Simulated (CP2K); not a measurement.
# PM3 run of GaSnH5 (SMILES [GaH2][SnH3])

What is the energy difference between two shapes of GaSnH5 at PM3? 

The results are computed with CP2K 2026.2.

2 further runs of the same task are left out: 1 that didn't finish, 1 set aside as unsound or not needed.

## 1. The molecule

The species is GaSnH5 (7 atoms), meant as a singlet with charge 0. As SMILES, `[GaH2][SnH3]`. The shape comes from GFN2-xTB, which is rough for such elements, and wasn't checked as a minimum.

Bond lengths: Ga1–Sn2 2.605 Å, Ga1–H3 1.585 Å, Ga1–H4 1.587 Å, Sn2–H5 1.682 Å, Sn2–H6 1.683 Å, Sn2–H7 1.685 Å. Angles: Ga1–Sn2–H5 114.5°, Ga1–Sn2–H6 116.9°, Ga1–Sn2–H7 117.9°, Sn2–Ga1–H3 123.9°, Sn2–Ga1–H4 122.0°, H5–Sn2–H6 101.7°, H5–Sn2–H7 101.7°, H6–Sn2–H7 101.7°, H3–Ga1–H4 114.1°.

## 2. A single-point energy at PM3

Input file mol.inp:

```
&FORCE_EVAL
  METHOD QUICKSTEP
  &DFT
    CHARGE 0
    MULTIPLICITY 1
    &QS
      METHOD PM3
      EPS_DEFAULT 1.0E-10
      &SE
        &COULOMB
          CUTOFF [angstrom] 50
          RC_RANGE [angstrom] 0
        &END
        &EXCHANGE
          CUTOFF [angstrom] 50
          RC_RANGE [angstrom] 0
        &END
      &END
    &END
    &POISSON
      PERIODIC NONE
      POISSON_SOLVER ANALYTIC
    &END
    &SCF
      SCF_GUESS ATOMIC
      EPS_SCF 1.0E-06
      MAX_SCF 150
      &DIAGONALIZATION
        ALGORITHM STANDARD
      &END
      &MIXING
        METHOD DIRECT_P_MIXING
        ALPHA 0.4
      &END
    &END
    &PRINT
      &MOMENTS
        PERIODIC F
        REFERENCE COM
        MAX_MOMENT 1
      &END
      &MO ON
        ENERGIES T
        OCCUPATION_NUMBERS T
        NDIGITS 6
        &EACH
          QS_SCF 0
        &END
        ADD_LAST NUMERIC
      &END
      &HIRSHFELD OFF
      &END
    &END
  &END
  &SUBSYS
    &CELL
      ABC [angstrom] 12.8 14.4 12.9
      PERIODIC NONE
    &END
    &COORD
      UNIT bohr
      Ga    -0.7911905    -2.8395403     0.1866294
      Sn     0.5554472     1.8869104    -0.0848676
      H     -0.8834281    -4.4057831     2.7378730
      H     -1.6108592    -4.4018902    -2.2374735
      H     -0.3571771     3.3653566    -2.7473783
      H     -0.5802404     3.8376180     2.1554027
      H      3.6674293     2.5573286    -0.0102234
    &END
    &TOPOLOGY
      &CENTER_COORDINATES
      &END
    &END
  &END
&END

&GLOBAL
  PROJECT_NAME mol
  RUN_TYPE ENERGY
  PRINT_LEVEL MEDIUM
&END
```

On the command line:

```sh
$ OMP_NUM_THREADS=1 cp2k.psmp -i mol.inp > mol.out 2>&1
```

What it wrote:

```text
CP2K| version string:                                       CP2K version 2026.2
[...]
 GLOBAL| Method name                                                        CP2K
[...]
 GLOBAL| Run type                                                         ENERGY
[...]
                             - Atoms:                                          7
[...]
                             - Spherical basis functions:                     13
[...]
 Number of electrons:                                                         12
[...]
     1 P_Mix/Diag. 0.40E+00    0.0     0.83938463        -5.7955098584 -5.80E+00
[...]
    21 DIIS/Diag.  0.49E-06    0.0     0.00000098        -7.8906708718 -4.23E-12
  *** SCF run converged in    21 steps ***
  Core-core repulsion energy [eV]:                            289.63674614286487
  Core Hamiltonian energy [eV]:                              -291.26384465337389
  Two-electron integral energy [eV]:                         -426.17795093747486
  Electronic energy [eV]:                                    -504.35282012211127
  Total energy [eV]:                                         -214.71607397924646
  Atomic reference energy [eV]:                               218.84609117094672
  Heat of formation [kcal/mol]:                                95.24046654165392
[...]
 SE_DIPOLE| Moment [Debye]          0.38402387       1.21413193      -0.02146340
 SE_DIPOLE| Derivative [a.u.]       0.00000000       0.00000000       0.00000000
 ENERGY| Total FORCE_EVAL ( QS ) energy [hartree]             -7.890670871834873
[...]
```

Wall time 0.84 s (1 thread of Intel Xeon 6975P-C (Granite Rapids), shared host); peak memory 0.19 GiB.

## 3. The distorted shape at the same level

Input file run.inp:

```
&GLOBAL
   PROJECT run
   RUN_TYPE ENERGY
   PRINT_LEVEL MEDIUM
&END

&FORCE_EVAL
   METHOD Quickstep
   &DFT
      CHARGE 0
      MULTIPLICITY 1
      &QS
         METHOD PM3
         EPS_DEFAULT 1.0E-10
         &SE
            &COULOMB
               CUTOFF [angstrom] 50
               RC_RANGE [angstrom] 0
            &END
            &EXCHANGE
               CUTOFF [angstrom] 50
               RC_RANGE [angstrom] 0
            &END
         &END
      &END
      &POISSON
         PERIODIC NONE
         POISSON_SOLVER ANALYTIC
      &END
      &SCF
         SCF_GUESS ATOMIC
         EPS_SCF 1.0E-06
         MAX_SCF 150
         &DIAGONALIZATION
            ALGORITHM STANDARD
         &END
         &MIXING
            METHOD DIRECT_P_MIXING
            ALPHA 0.4
         &END
      &END
      &PRINT
         &MOMENTS
            PERIODIC F
            REFERENCE COM
            MAX_MOMENT 1
         &END
         &MO ON
            ENERGIES T
            OCCUPATION_NUMBERS T
            NDIGITS 6
            &EACH
               QS_SCF 0
            &END
            ADD_LAST NUMERIC
         &END
         &HIRSHFELD OFF
         &END
      &END
   &END
   &SUBSYS
      &CELL
         ABC [angstrom] 12.6 14.5 12.9
         PERIODIC NONE
      &END
      &COORD
         UNIT bohr
         Ga    -0.8334977    -2.6080961     0.0383029
         Sn     0.7974096     2.0444815    -0.1676395
         H     -0.7968389    -4.3435355     2.6517185
         H     -1.7658243    -4.6287613    -2.2371390
         H     -0.1678568     3.2717603    -2.8860408
         H     -0.7158698     3.9490778     1.8999306
         H      3.2108771     2.5063079    -0.2114263
      &END
      &TOPOLOGY
         &CENTER_COORDINATES
         &END
      &END
   &END
&END
```

On the command line:

```sh
$ OMP_NUM_THREADS=1 cp2k.psmp -i run.inp -o run.out
```

What it wrote:

```text
CP2K| version string:                                       CP2K version 2026.2
[...]
 GLOBAL| Method name                                                        CP2K
[...]
 GLOBAL| Run type                                                         ENERGY
[...]
                             - Atoms:                                          7
[...]
                             - Spherical basis functions:                     13
[...]
 Number of electrons:                                                         12
[...]
     1 P_Mix/Diag. 0.40E+00    0.0     0.79445406        -5.7007701316 -5.70E+00
[...]
    29 DIIS/Diag.  0.14E-06    0.0     0.00000068        -7.8207129204 -6.29E-13
  *** SCF run converged in    29 steps ***
  Core-core repulsion energy [eV]:                            296.92620269844571
  Core Hamiltonian energy [eV]:                              -289.97112653045707
  Two-electron integral energy [eV]:                         -439.53499495646884
  Electronic energy [eV]:                                    -509.73862400869154
  Total energy [eV]:                                         -212.81242131024578
  Atomic reference energy [eV]:                               218.84609117094672
  Heat of formation [kcal/mol]:                               139.13974344859778
[...]
 SE_DIPOLE| Moment [Debye]          1.14195145       0.99199260       0.24129569
 SE_DIPOLE| Derivative [a.u.]       0.00000000       0.00000000       0.00000000
 ENERGY| Total FORCE_EVAL ( QS ) energy [hartree]             -7.820712920448214
[...]
```

It took 0.9 s on 1 thread of Intel Xeon 6975P-C (Granite Rapids), shared host; peak memory 0.18 GiB.

## 4. What came out

At PM3:

| quantity | value |
| --- | --- |
| first shape: total energy | -7.89067 Eh |
| first shape: dipole moment | 1.27 D |
| first shape: HOMO energy | -10.60 eV |
| first shape: heat of formation | 95.2 kcal/mol |
| distorted shape: total energy | -7.82071 Eh |
| distorted shape: dipole moment | 1.53 D |
| distorted shape: HOMO energy | -10.67 eV |
| distorted shape: heat of formation | 139.1 kcal/mol |
| energy change with the atoms displaced | 1.904 eV |

In words: With the atoms displaced the energy rises by 1.90 eV (184 kJ/mol). The first shape isn't relaxed at this level, so the change isn't measured from a minimum.
